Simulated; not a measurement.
**S2F2 (Difluorodisulfane): HSE06/STO-3G**

What is the electronic atomisation energy of S2F2 (Difluorodisulfane) at HSE06/STO-3G? 

Program for the calculation: unnamed code.

40 further runs of the same task are left out: 7 that didn't finish, 33 set aside as unsound or not needed.

### Step 1. Starting point

The species is S2F2 (4 atoms), meant as a singlet with charge 0. SMILES: `FSSF`. The coordinates come from a PBE0-D4/def2-TZVP relaxation.

Bond lengths: F1–S2 1.631 Å, S2–S3 1.890 Å, S3–F4 1.631 Å. Angles: F1–S2–S3 108.6°, S2–S3–F4 108.6°.

### Step 2. The energy at HSE06/STO-3G

Contents of job.yaml:

```yaml
basis:
  gaussian:
    orbitals: STO-3G
crystal:
  periodic: [false, false, false]
  atoms:
    - {symbol: F, position_ang: [-1.783750, -0.199930, -0.621590]}
    - {symbol: S, position_ang: [-0.467670, 0.764150, -0.632370]}
    - {symbol: S, position_ang: [1.044990, -0.276390, -0.184720]}
    - {symbol: F, position_ang: [1.206410, -0.287820, 1.438680]}
hamiltonian:
  xc: hse06
accuracy: high
```

Launch:

```bash
$ dft run job.yaml --threads 1 --pin off --max-ram 3480MiB --events-out events.jsonl --progress --plain --runs-dir runs
```

The log of the run:

```text
Warning: RAYON_NUM_THREADS=1 ignored (pool sized by the plan → 1); use --threads N
Functional definition: HSE06
  name "HSE06"
  parameter a = 0.25
  parameter omega = 0.11/bohr
  exchange = pbe_x - a*pbe_x_sr(omega) + a*exact_x_sr(omega)
  correlation = pbe_c
522 factors; integrals over basis functions are off by at most 2.6e-8 eV
53 factors; integrals over basis functions are off by at most 1.8e-9 eV
mean field evaluation 1: about -26769.5566 eV, gradient 1.8e1 eV
mean field evaluation 2: about -26768.2121 eV, gradient 2.7e1 eV
mean field evaluation 4: about -26770.9591 eV, gradient 9.6e-2 eV
mean field evaluation 8: about -26770.9896 eV, gradient 2.0e-4 eV
mean field evaluation 16: about -26770.9896 eV, gradient 1.6e-9 eV
mean field -26770.98956609 eV, -983.8157205252 hartree, gradient 1.5e-8 eV, S^2 0.000000; 0 other end points of the search recorded, 0 dependent functions left out
reference -26770.98956724 eV, -983.8157205674 hartree; 25, 25 occupied and 3, 3 virtual orbitals, 522 factors
Total energy: -26770.98956724 eV, -983.8157205674 hartree
```

Wall time 1.5 s (1 thread of Arm Neoverse V2, shared host); peak memory 0.11 GiB.

### Step 3. The F atom

Contents of in.yaml:

```yaml
crystal:
  periodic: [false, false, false]
  atoms:
    - {symbol: F, position_ang: [0.000000, 0.000000, 0.000000]}
basis:
  gaussian:
    orbitals: STO-3G
magnetization:
  spin_polarized: true
  initial_magnetization: 1
hamiltonian:
  xc: {name: HSE06}
accuracy: high
```

Run the same way, it converges to -98.19947 Eh (log not shown).

### Step 4. The S atom at the same level

Contents of molecule.yaml:

```yaml
crystal:
  periodic: [false, false, false]
  atoms:
    - {symbol: S, position_ang: [0.000000, 0.000000, 0.000000]}
basis:
  gaussian:
    orbitals: STO-3G
hamiltonian:
  xc: hse06
magnetization:
  spin_polarized: true
  initial_magnetization: 2
accuracy: high
```

Run the same way, it converges to -393.53867 Eh (log not shown).

### Step 5. What came out

Level: HSE06/STO-3G.

| quantity | value |
| --- | --- |
| molecule: total energy | -983.81572 Eh |
| F atom: total energy | -98.19947 Eh |
| F atom: ⟨S²⟩ | 0.750 |
| S atom: total energy | -393.53867 Eh |
| S atom: ⟨S²⟩ | 2.000 |
| electronic atomisation energy | 9.237 eV |

In words: Taking the molecule apart into free atoms costs 9.24 eV (213 kcal/mol), before zero-point energy and without spin-orbit coupling. In a minimal basis such a difference can be off by several eV, whatever the method.
